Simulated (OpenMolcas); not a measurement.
**A workflow on F**

We compute a series of 9 runs (ROHF/6-31G*, CASSCF(7,4)/6-31G*, CASPT2(7,4)/6-31G*, CASPT2[IPEA 0](7,4)/6-31G*, SC-NEVPT2(7,4)/6-31G*, PC-NEVPT2(7,4)/6-31G*, MC-PDFT[tPBE](7,4)/6-31G*, MC-PDFT[ftPBE](7,4)/6-31G*, and more) of F. 

The calculation is run with OpenMolcas 26.06.

52 further runs of the same task are left out: 52 set aside as unsound or not needed.

### 1 The energy at ROHF/6-31G(d) (spherical functions) (run 1)

Input file step1.inp:

```
&GATEWAY
BasLib = $CurrDir
Coord
1
bohr
F      0.00000000     0.00000000     0.00000000
Basis = 6-31Gs
Group = NoSym
&SEWARD
&SCF
UHF
Spin = 2
PrOrbitals = 1 1
&RASSCF
FileOrb = $Project.UnaOrb
Spin = 2
Nactel = 1 0 0
Inactive = 4
Ras2 = 1
OutOrbitals = Canonical
OrbListing = NoCore
```

The basis set 6-31G* is read from a file made from the Basis Set Exchange's data (not shown).

Started as:

```bash
$ export MOLCAS_MEM=1860
$ pymolcas step1.inp > step1.log
```

What it wrote:

```text
--- Start Module: gateway ---
[...]
--- Stop Module: gateway /rc=_RC_ALL_IS_WELL_ ---
[...]
      Basis functions           14
[...]
--- Start Module: scf ---
[...]
       Convergence after   9 Iterations
[...]
::    Total SCF energy                                -99.3634120219
[...]
      Total spin, S                                     0.5013122723
[...]
--- Stop Module: scf /rc=_RC_ALL_IS_WELL_ ---
--- Start Module: rasscf ---
[...]
      Number of active orbitals                  1
[...]
      Spin quantum number                      0.5
[...]
      Active orbitals                            1
[...]
      Number of CSFs                             1
[...]
      Number of root(s) required                 1
[...]
      Convergence after  5 iterations
[...]
      printout of CI-coefficients larger than  0.05 for root  1
      energy=     -99.360261
      conf/sym  1     Coeff  Weight
             1  u   1.00000 1.00000
      Natural orbitals and occupation numbers for root  1
      sym 1:   1.000000
      ************************************************************************************************************************
      *                                                    Final results                                                     *
[...]
::    RASSCF root number  1 Total energy:    -99.36026111
[...]
      Total electronic charge=    9.000000
      Total            charge=   -0.000000
[...]
      Dipole Moment (debye):
      Origin of the operator (angstrom)=    0.0000    0.0000    0.0000
                   X=  6.3640E-16               Y= -5.4316E-17               Z=  2.4874E-16           Total=  6.8544E-16
      Quadrupole Moment (debye*angstrom):
[...]
--- Stop Module: rasscf /rc=_RC_ALL_IS_WELL_ ---
[...]
```

Wall time 2.2 s (1 thread of Arm Neoverse V1, shared host); peak memory 0.37 GiB.

### 2 The F atom: the energy at CASSCF(7,4)/6-31G(d) (spherical functions) (run 2)

Input file step2.input:

```
* F CASSCF

&GATEWAY
 BasLib=$CurrDir
 Coord
 1
 bohr
 F      0.00000000     0.00000000     0.00000000
 Basis=6-31Gs
 Group=NoSym

&SEWARD

&RASSCF
 FileOrb=$CurrDir/step1.RasOrb
 Spin=2
 Nactel=7 0 0
 Inactive=1
 Ras2=4
 OrbListing=NoCore
 OrbAppear=Compact
```

The basis set 6-31G* is read from a file made from the Basis Set Exchange's data (not shown).

Run the same way, it converges to -99.36026 Eh (log not shown).

Runs 3 to 8 aren't shown in full; the table further down has their settings and results.

### 3 The F atom: the energy at MRCI(7,4)/6-31G(d) (spherical functions) (run 9)

Input file step9.input:

```
&gateway
baslib=$CurrDir
coord
1
bohr
F      0.00000000     0.00000000     0.00000000
basis=6-31Gs
group=NoSym
&seward
&rasscf
fileorb=$CurrDir/step2.RasOrb
spin=2
nactel=7 0 0
inactive=1
ras2=4
orblisting=NoCore
orbappear=Compact
&motra
lumorb
frozen=1
&guga
electrons=7
spin=2
inactive=0
active=4
ciall=1
&mrci
sdci
```

The basis set 6-31G* is read from a file made from the Basis Set Exchange's data (not shown).

Run the same way, it converges to -99.49308 Eh (log not shown).

### 4 All runs side by side

| run | level | active rule | inactive | energy (Eh) | dipole moment (D) of the reference | wall time |
| --- | --- | --- | --- | --- | --- | --- |
| 1 | ROHF/6-31G* (spherical functions) | – | – | -99.360261 | 0.00 | 2.2 s |
| 2 | CASSCF(7,4)/6-31G* (spherical functions) | full valence | 1 | -99.360261 | 0.00 | 1.7 s |
| 3 | CASPT2(7,4)/6-31G* (spherical functions) | full valence | 1 | -99.487836 | 0.00 | 1.8 s |
| 4 | CASPT2[IPEA 0](7,4)/6-31G* (spherical functions) | full valence | 1 | -99.489791 | 0.00 | 1.8 s |
| 5 | SC-NEVPT2(7,4)/6-31G* (spherical functions) | full valence | 1 | -99.469539 | 0.00 | 1.8 s |
| 6 | PC-NEVPT2(7,4)/6-31G* (spherical functions) | full valence | 1 | -99.469854 | 0.00 | 1.7 s |
| 7 | MC-PDFT[tPBE](7,4)/6-31G* (spherical functions) | full valence | 1 | -99.603299 | 0.00 | 1.9 s |
| 8 | MC-PDFT[ftPBE](7,4)/6-31G* (spherical functions) | full valence | 1 | -99.634098 | 0.00 | 1.9 s |
| 9 | MRCI(7,4)/6-31G* (spherical functions) | full valence | 1 | -99.493076 | 0.00 | 1.9 s |

### 5 Outcome

| quantity | value |
| --- | --- |
| F atom, run 9: total energy | -99.49308 Eh |
| F atom, run 9: dipole moment (CASSCF density) | 0.00 D |

**Reading.** Below the ROHF energy at the same shape and in the same basis (6-31G*): CASSCF(7,4) +0.0 mEh; CASPT2(7,4) -127.6 mEh; CASPT2[IPEA 0](7,4) -129.5 mEh; SC-NEVPT2(7,4) -109.3 mEh; PC-NEVPT2(7,4) -109.6 mEh; MRCI(7,4) -132.8 mEh. Active-space methods hold only the correlation inside their space unless a perturbation or CI step follows. All runs together took 17 s, the longest 2.2 s.
